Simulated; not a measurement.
# SiGe3O8: the cell at several levels of theory, part 2 of 3

The system is SiGe3O8 (tetragonal host), a generated structure that needn't be the ground state.

Plane waves. Earlier steps stand in the parts before.

## 3. Relaxation with r2SCAN

It starts from the cell of step 2.

File input.yaml:

```yaml
crystal:
  lattice:
    - [3.5827640602, 0.0, 0.0]
    - [0.0, 5.7332093564, 0.0]
    - [0.0, 0.0, 6.8489424215]
  atoms:
    - { symbol: Ge, position: [0.5, 0.0, 0.5686740056] }
    - { symbol: Ge, position: [0.0, 0.7468458684, -0.0866511463] }
    - { symbol: O, position: [0.5, 0.7290826238, 0.444582537] }
    - { symbol: O, position: [0.0, 0.0, 0.0641003109] }
    - { symbol: O, position: [0.0, 0.0, 0.6759815539] }
    - { symbol: O, position: [0.5, 0.7345479356, 0.8152724042] }
    - { symbol: Si, position: [0.5, 0.5, 0.6010958172] }
    - { symbol: Ge, position: [0.0, 0.2531541316, -0.0866511463] }
    - { symbol: O, position: [0.5, 0.2709173762, 0.444582537] }
    - { symbol: O, position: [0.0, 0.5, 0.0704313517] }
    - { symbol: O, position: [0.0, 0.5, 0.673309371] }
    - { symbol: O, position: [0.5, 0.2654520644, 0.8152724042] }
kpoints:
  mp_grid: { grid: [6, 4, 4] }
hamiltonian:
  xc: r2scan
scf:
  occupations: { method: fermi_dirac, width: 0.02 }
relax:
  f_tol: 0.005
  cell: {}
```

What it wrote:

```text
Engine: dft, x86_64-unknown-linux-gnu
Pseudopotentials: kind: paw
Pseudopotential: Ge, paw, valence charge 14, recommended cutoff 500 eV (meta_gga), Ge.paw
Pseudopotential: O, paw, valence charge 6, recommended cutoff 500 eV (meta_gga), O.paw
Pseudopotential: Si, paw, valence charge 4, recommended cutoff 500 eV (meta_gga), Si.paw
Functional definition: r2SCAN
  parameter k0 = 0.174
  parameter k1 = 0.065
  parameter a1 = 4.9479
  exchange = r2scan_x(k0 = k0, k1 = k1, a1 = a1)
  correlation = r2scan_c
Crystal: 12 atoms, lattice volume = 140.682 Å³
Basis set: ecut = 500 eV, 3605 PW (Γ), exchange–correlation on 108×180×200 points (64 copies of the dense FFT grid, shifted against one another)
Bands: 59, of which v1, the nominal top of the filled ones, is band 47 counted from 1 (46 counted from 0)
Symmetry: 4 space group operations
Space group: Pmm2 (ITA 25), of the structure as read, at distance tolerance 5.2e-5 Å
k-points: 36 of 96 (time reversal used)
Non-local potential: Ge, projectors of the file, l = 0: 2, l = 1: 2, l = 2: 3, l = 3: 1
Non-local potential: O, projectors of the file, l = 0: 2, l = 1: 2, l = 2: 1
Non-local potential: Si, projectors of the file, l = 0: 2, l = 1: 2, l = 2: 2
PAW form: soft (Blöchl's): semilocal exchange-correlation on the pseudo side does not see the compensation charge
PAW frozen core: Ge, regenerated for the run's functional (the file was generated under x = pbe(κ = 0.804, μ = 0.2195149727645171), c = pbe(β = 0.06672455060314922))
PAW frozen core: O, regenerated for the run's functional (the file was generated under x = pbe(κ = 0.804, μ = 0.2195149727645171), c = pbe(β = 0.06672455060314922))
PAW frozen core: Si, regenerated for the run's functional (the file was generated under x = pbe(κ = 0.804, μ = 0.2195149727645171), c = pbe(β = 0.06672455060314922))
PAW one-centre angular grid: Ge, 590 points (default); XC on 160 Gauss nodes
PAW one-centre angular grid: O, 302 points (default); XC on 160 Gauss nodes
PAW one-centre angular grid: Si, 302 points (default); XC on 160 Gauss nodes
Initial density: superposition of atomic densities (neutral atoms: chi_scale 0, normalization atom), corrected by the library's trained network
Initial wavefunctions: pseudopotential atomic-orbital guess
Functional: x = r2scan, c = r2scan; τ floored in thin density (d = 2e-4 eV/Å³)
SCF iter   1: F=—  HF=-18097.543694 eV  |F-HF|=—  |Δ(HF+E_count)|=         —  Δρ=1.08e-2  dr2=1.51e-1  dr2_τ=6.43e-1  ethr=1.77e-3  ⟨swp⟩=7.3  Hψ=8599  notcnv=0  defer=30
preconditioner: auto → Resta (q_TF=auto, 2.551 Å⁻¹)  ε∞=2.9  [insulator: Δε(μ)=3.653 eV  Ē_g=21.829 eV  σ=0.020 eV  W_gap=1.00  n_scr=42 (ndim 8)  ℏωp=30.4 eV  f_vac=0.186  D(μ)=0.00/eV (n_scr^D=0)  ε∞_Penn≈2.9]
SCF iter   2: F=—  HF=-18097.819651 eV  |F-HF|=—  |Δ(HF+E_count)|=   2.76e-1  Δρ=6.14e-3  dr2=3.57e-2  dr2_τ=3.04e-3  ethr=1.61e-4  ⟨swp⟩=3.1  Hψ=4518  notcnv=0  defer=198
SCF iter   3: F=—  HF=-18097.818849 eV  |F-HF|=—  |Δ(HF+E_count)|=   8.02e-4  Δρ=2.36e-3  dr2=5.75e-3  dr2_τ=8.17e-4  ethr=3.80e-5  ⟨swp⟩=2.3  Hψ=3003  notcnv=0  defer=54
automatic band count: iteration 3 solves 55 bands in place of 59: the levels show a gap, and the empty bands left out lie too high to hold charge; the band table lists the bands solved (type scf.n_extra_bands for more)
SCF iter   4: F=—  HF=-18097.818354 eV  |F-HF|=—  |Δ(HF+E_count)|=   4.95e-4  Δρ=7.26e-4  dr2=6.03e-4  dr2_τ=1.32e-4  ethr=6.12e-6  ⟨swp⟩=2.7  Hψ=3798  notcnv=0  defer=54
SCF iter   5: F=—  HF=-18097.818422 eV  |F-HF|=—  |Δ(HF+E_count)|=   6.78e-5  Δρ=2.07e-4  dr2=4.02e-5  dr2_τ=4.58e-6  ethr=6.41e-7  ⟨swp⟩=2.0  Hψ=2945  notcnv=0  defer=54
SCF iter   6: F=—  HF=-18097.818324 eV  |F-HF|=—  |Δ(HF+E_count)|=   9.74e-5  Δρ=8.01e-5  dr2=8.38e-6  dr2_τ=8.02e-7  ethr=4.28e-8  ⟨swp⟩=2.0  Hψ=3598  notcnv=0  defer=54
SCF iter   7: F=—  HF=-18097.818327 eV  |F-HF|=—  |Δ(HF+E_count)|=   2.97e-6  Δρ=2.30e-5  dr2=7.66e-7  dr2_τ=5.81e-8  ethr=8.91e-9  ⟨swp⟩=2.0  Hψ=3595  notcnv=0  defer=54
SCF iter   8: F=—  HF=-18097.818328 eV  |F-HF|=—  |Δ(HF+E_count)|=   4.18e-7  Δρ=1.66e-5  dr2=3.18e-7  dr2_τ=3.91e-8  ethr=8.15e-10  ⟨swp⟩=2.0  Hψ=3005  notcnv=0  defer=54
SCF iter   9: F=-18097.818328 eV  HF=-18097.818328 eV  |F-HF|=1.71e-8  |Δ(HF+E_count)|=   1.93e-8  Δρ=4.65e-6  dr2=3.08e-8  dr2_τ=2.09e-9  ethr=1.06e-10  ⟨swp⟩=3.0  Hψ=7813  notcnv=0
SCF 1 converged in 9 iterations: F = -18097.818328 eV  dr2 = 3.08e-8
relax step   1: F+E_penalty+E_count = -18097.81832758 eV  Δ(F+E_penalty+E_count) = +0.000e0 eV  max|allowed force component| = 7.524e-1 eV/Å  Δτ_max = 0.0000 Å  P = -7.775 GPa  Ω = 140.682 Å³  (9 SCF iters, dr2 threshold 1.00e-7 eV, accepted)
[... from here on, the SCF cycles and remarks between the steps are left out ...]
relax step   2: F+E_penalty+E_count = -18097.97304717 eV  Δ(F+E_penalty+E_count) = -1.547e-1 eV  max|allowed force component| = 4.051e-1 eV/Å  Δτ_max = 0.0682 Å  P = -3.687 GPa  Ω = 133.262 Å³  energy of the carried Pulay correction = +4.659e-3 eV  (7 SCF iters, dr2 threshold 1.20e-6 eV, accepted)
relax step   3: F+E_penalty+E_count = -18098.04037274 eV  Δ(F+E_penalty+E_count) = -6.733e-2 eV  max|allowed force component| = 1.736e-1 eV/Å  Δτ_max = 0.0887 Å  P = +1.431 GPa  Ω = 125.023 Å³  energy of the carried Pulay correction = +1.014e-2 eV  (7 SCF iters, dr2 threshold 1.20e-6 eV, accepted)
relax step   4: F+E_penalty+E_count = -18098.05463672 eV  Δ(F+E_penalty+E_count) = -1.426e-2 eV  max|allowed force component| = 2.172e-1 eV/Å  Δτ_max = 0.0741 Å  P = -1.022 GPa  Ω = 122.854 Å³  energy of the carried Pulay correction = +1.164e-2 eV  (7 SCF iters, dr2 threshold 1.20e-6 eV, accepted)
relax step   5: F+E_penalty+E_count = -18098.06010727 eV  Δ(F+E_penalty+E_count) = -5.471e-3 eV  max|allowed force component| = 8.390e-2 eV/Å  Δτ_max = 0.0192 Å  P = -0.387 GPa  Ω = 123.248 Å³  energy of the carried Pulay correction = +1.136e-2 eV  (5 SCF iters, dr2 threshold 1.20e-6 eV, accepted)
relax step   6: F+E_penalty+E_count = -18098.06240685 eV  Δ(F+E_penalty+E_count) = -2.300e-3 eV  max|allowed force component| = 4.741e-2 eV/Å  Δτ_max = 0.0038 Å  P = +0.006 GPa  Ω = 123.114 Å³  energy of the carried Pulay correction = +1.146e-2 eV  (5 SCF iters, dr2 threshold 1.20e-6 eV, accepted)
relax step   7: F+E_penalty+E_count = -18098.06444491 eV  Δ(F+E_penalty+E_count) = -2.038e-3 eV  max|allowed force component| = 7.170e-2 eV/Å  Δτ_max = 0.0133 Å  P = +0.024 GPa  Ω = 123.681 Å³  energy of the carried Pulay correction = +1.106e-2 eV  (6 SCF iters, dr2 threshold 5.77e-7 eV, accepted)
relax step   8: F+E_penalty+E_count = -18098.06603789 eV  Δ(F+E_penalty+E_count) = -1.593e-3 eV  max|allowed force component| = 4.851e-2 eV/Å  Δτ_max = 0.0132 Å  P = +0.026 GPa  Ω = 123.317 Å³  energy of the carried Pulay correction = +1.131e-2 eV  (6 SCF iters, dr2 threshold 4.79e-7 eV, accepted)
relax step   9: F+E_penalty+E_count = -18098.06621560 eV  Δ(F+E_penalty+E_count) = -1.777e-4 eV  max|allowed force component| = 3.491e-2 eV/Å  Δτ_max = 0.0031 Å  P = +0.017 GPa  Ω = 123.257 Å³  energy of the carried Pulay correction = +1.136e-2 eV  (6 SCF iters, dr2 threshold 1.47e-7 eV, accepted)
relax step  10: F+E_penalty+E_count = -18098.06625792 eV  Δ(F+E_penalty+E_count) = -4.233e-5 eV  max|allowed force component| = 1.151e-2 eV/Å  Δτ_max = 0.0010 Å  P = -0.001 GPa  Ω = 123.247 Å³  energy of the carried Pulay correction = +1.136e-2 eV  (4 SCF iters, dr2 threshold 7.62e-8 eV, accepted)
relax step  11: F+E_penalty+E_count = -18098.06626029 eV  Δ(F+E_penalty+E_count) = -2.369e-6 eV  max|allowed force component| = 1.111e-2 eV/Å  Δτ_max = 0.0007 Å  P = +0.007 GPa  Ω = 123.244 Å³  energy of the carried Pulay correction = +1.137e-2 eV  (5 SCF iters, dr2 threshold 8.28e-9 eV, accepted)
relax step  12: F+E_penalty+E_count = -18098.06627543 eV  Δ(F+E_penalty+E_count) = -1.514e-5 eV  max|allowed force component| = 5.530e-3 eV/Å  Δτ_max = 0.0006 Å  P = -0.013 GPa  Ω = 123.223 Å³  energy of the carried Pulay correction = +1.138e-2 eV  (5 SCF iters, dr2 threshold 7.71e-9 eV, accepted)
relax step  13: F+E_penalty+E_count = -18098.06627002 eV  Δ(F+E_penalty+E_count) = +5.413e-6 eV  max|allowed force component| = 8.326e-4 eV/Å  Δτ_max = 0.0005 Å  P = +0.005 GPa  Ω = 123.237 Å³  energy of the carried Pulay correction = +1.137e-2 eV  (6 SCF iters, dr2 threshold 1.91e-9 eV, accepted)
relax step  14: F+E_penalty+E_count = -18098.05300327 eV  Δ(F+E_penalty+E_count) = +1.327e-2 eV  max|allowed force component| = 2.167e-3 eV/Å  Δτ_max = 0.0000 Å  P = +0.050 GPa  Ω = 123.237 Å³  stress off target by 6.12e-2 GPa  SCF on the basis re-selected at this cell (its energy is not comparable with the rows above)  (7 SCF iters)
relax step  15: F+E_penalty+E_count = -18098.05295450 eV  Δ(F+E_penalty+E_count) = +4.877e-5 eV  max|allowed force component| = 1.523e-3 eV/Å  Δτ_max = 0.0009 Å  P = -0.014 GPa  Ω = 123.309 Å³  energy of the carried Pulay correction = -5.384e-5 eV  (5 SCF iters, dr2 threshold 9.35e-9 eV, accepted)
relax step  16: F+E_penalty+E_count = -18098.05300443 eV  Δ(F+E_penalty+E_count) = -4.993e-5 eV  max|allowed force component| = 1.558e-3 eV/Å  Δτ_max = 0.0000 Å  P = -0.014 GPa  Ω = 123.309 Å³  stress off target by 3.29e-2 GPa  SCF on the basis re-selected at this cell (its energy is not comparable with the rows above)  (4 SCF iters)
basis re-selected at this cell: Δ(F+E_penalty+E_count) = -4.993e-5 eV, ΔP = -0.000 GPa vs the last step (what re-selecting the basis moved, of the pressure what is left beyond the Pulay correction that the steps carried, after the strain that the cell walked since its last selection, with what the two solves' SCF thresholds leave and, on support functions, any second-order correction that the steps lacked; it is no measure of the basis error at this ecutwfc). This SCF's stress stands 3.29e-2 GPa from its target on what of the cell is left free (relax.cell.stress_tol is 5.00e-2 GPa) and its largest allowed force component is 1.56e-3 eV/Å (relax.f_tol is 5.00e-3 eV/Å): within both
SCF converged after 4 iterations
Free energy (F): -18098.053004 eV
Harris-Foulkes:  -18098.053004 eV  (|F-HF|=1.46e-11)
Internal energy: -18098.053004 eV  (E = F + TS)
E sigma→0 (E₀):  -18098.053004 eV
Fermi energy:    8.893461 eV
--- Per-component energies (eV) ---
  E_band       = -535.939883
  E_kinetic    = 1805.688945
  E_local      = -10861.067818  (includes V_loc(G=0)·N_el)
  E_nonlocal   = 1682.765321
  E_hartree    = 4591.360118
  E_xc         = -846.584038
  E_vxc        = -1100.949959  (∫ρ·V_xc dr)
  E_paw        = -7925.384599  (= ΣΔE_a)
  E_vpaw       = -1313.039039  (= ΣTr[D̂ρ^β])
  E_aug_tail   = 0.008225  (compensation charges beyond the density's cutoff)
  E_vtau       = 67.933985  (kinetic-family band-sum trace: ∫τ·v_τ [+ j·A + Jᵃ·Aᵃ] dr)
  E_ewald      = -6541.249901
  E_core_change = -3.589258  (= ΣΔE_core)
  E_smearing   = -0.000000  (= −TS)
  E_closure    = 0.000000  (closes the sum)
  Σ components = -18098.053004   (vs F -18098.053004, Δ=0.00e0)
--- Forces (eV/Å), atoms counted from 1 ---
  atom   1  Ge     0.00000000     0.00000000    -0.00093055
  atom   2  Ge    -0.00000000     0.00138741     0.00134340
  atom   3  O     -0.00000000     0.00082440     0.00135111
  atom   4  O      0.00000000    -0.00000000    -0.00155832
  atom   5  O     -0.00000000     0.00000000    -0.00053123
  atom   6  O      0.00000000    -0.00009193    -0.00047962
  atom   7  Si     0.00000000     0.00000000    -0.00092463
  atom   8  Ge     0.00000000    -0.00138741     0.00134340
  atom   9  O      0.00000000    -0.00082440     0.00135111
  atom  10  O      0.00000000    -0.00000000     0.00032219
  atom  11  O      0.00000000    -0.00000000    -0.00081611
  atom  12  O     -0.00000000     0.00009193    -0.00047962
  max |Σ_I F_I| component: 8.88e-6 eV/Å
--- Stress (GPa, compression-positive) ---
       -0.003146      -0.000000       0.000000
       -0.000000      -0.032944       0.000000
        0.000000       0.000000      -0.006716
  P = ⅓ Tr σ = -0.0143 GPa (-0.143 kbar)
--- Band table (eV; the first three rows and the last of 36) ---
  k-point 0: bands = ["-17.6476", "-17.5946", "-17.5371", "-17.5002", "-17.4029", "-17.3848", "-17.3816", "-17.2427", "-17.2276", "-17.2056", "-17.1979", "-17.1585", "-17.0926", "-17.0769", "-17.0363", "-14.6420", "-12.3219", "-12.2829", "-12.1301", "-11.1284", "-10.8377", "-10.5395", "-10.1842", "-0.7308", "-0.6241", "-0.2255", "0.8793", "1.4913", "1.8387", "1.9572", "2.0406", "2.8565", "2.9700", "2.9997", "4.0981", "4.1604", "4.5709", "4.7708", "5.2405", "5.7742", "5.8049", "5.9822", "6.3374", "6.3831", "6.6941", "6.7609", "6.8513", "10.7161", "11.8726", "12.2928", "13.8630", "14.4984", "16.5723", "18.2214", "18.2374", "18.2625", "18.5496", "20.1413", "20.1794"]
[... 3 lines left out ...]
--- Relaxed structure (14 steps of the walk, 14 accepted, 2 SCFs on fresh bases) ---
  F+E_penalty+E_count = -18098.05300443 eV   max|allowed force component| = 1.558e-3 eV/Å   (the final SCF, on the basis selected at the relaxed cell)
  cell:  # Å, volume = 123.3093 Å³
    - [3.467523680131067, -1.0680085594518425e-32, -7.618852110410869e-17]
    - [-1.7090482551683235e-32, 5.740611421689693, -1.4483122441896158e-32]
    - [-1.4564475512578103e-16, -1.7301665702709882e-32, 6.19467258101571]
  atoms:
    - { symbol: Ge, position: [0.5, -1.8221451604835105e-21, 0.5453433999538633] }
    - { symbol: Ge, position: [6.450063088478134e-18, 0.7468869270844548, -0.06639031933499431] }
    - { symbol: O, position: [0.5, 0.7300344173633451, 0.4159183367345363] }
    - { symbol: O, position: [9.640224784703096e-18, -1.82214516048351e-21, 0.0943820187821338] }
    - { symbol: O, position: [-2.955776611008911e-18, -1.82214516048351e-21, 0.6666969193714108] }
    - { symbol: O, position: [0.5, 0.7349438319757384, 0.8247623578369446] }
    - { symbol: Si, position: [0.5, 0.5, 0.582984224521449] }
    - { symbol: Ge, position: [6.450063088478134e-18, 0.2531130729155451, -0.06639031933499431] }
    - { symbol: O, position: [0.5, 0.269965582636655, 0.4159183367345363] }
    - { symbol: O, position: [9.142112955820581e-18, 0.5, 0.09914839929342453] }
    - { symbol: O, position: [-3.325207126794981e-18, 0.5, 0.6628642877047461] }
    - { symbol: O, position: [0.5, 0.2650561680242616, 0.8247623578369446] }
```

Wall time 93 s (1 × NVIDIA H100 80GB HBM3 with 2 threads of AMD EPYC 7R13 (Zen 3), shared host); peak host memory 1.4 GiB.

The path of the relaxation:

```tsv
step	energy change (meV/atom)	largest force (eV/Å)	pressure (GPa)	volume (Å³/atom)
1	0.0	0.7524	-7.78	11.724
2	-12.9	0.4051	-3.69	11.105
3	-18.5	0.1736	1.43	10.419
4	-19.7	0.2172	-1.02	10.238
5	-20.1	0.0839	-0.39	10.271
6	-20.3	0.0474	0.01	10.260
7	-20.5	0.0717	0.02	10.307
8	-20.6	0.0485	0.03	10.276
9	-20.7	0.0349	0.02	10.271
10	-20.7	0.0115	0.00	10.271
11	-20.7	0.0111	0.01	10.270
12	-20.7	0.0055	-0.01	10.269
13	-20.7	0.0008	0.00	10.270
14	-19.6	0.0022	0.05	10.270
15	-19.6	0.0015	-0.01	10.276
16	-19.6	0.0016	-0.01	10.276
```

Step 14 solves the same cell on a plane-wave basis chosen anew, so the energy can jump there without a move.

The table lists every geometry solved, with passes on a fresh basis, whose energies don't compare exactly with the rows above.

|  | before | after | change |
| --- | --- | --- | --- |
| a (Å) | 3.583 | 3.468 | -3.22 % |
| b (Å) | 5.733 | 5.741 | +0.13 % |
| c (Å) | 6.849 | 6.195 | -9.55 % |
| volume (Å³/atom) | 11.724 | 10.276 | -12.35 % |
| shortest distance (Å) | 1.695 | 1.678 | -1.03 % |
| space group | Pmm2 | Pmm2 | same |

[end of part 2 of 3]
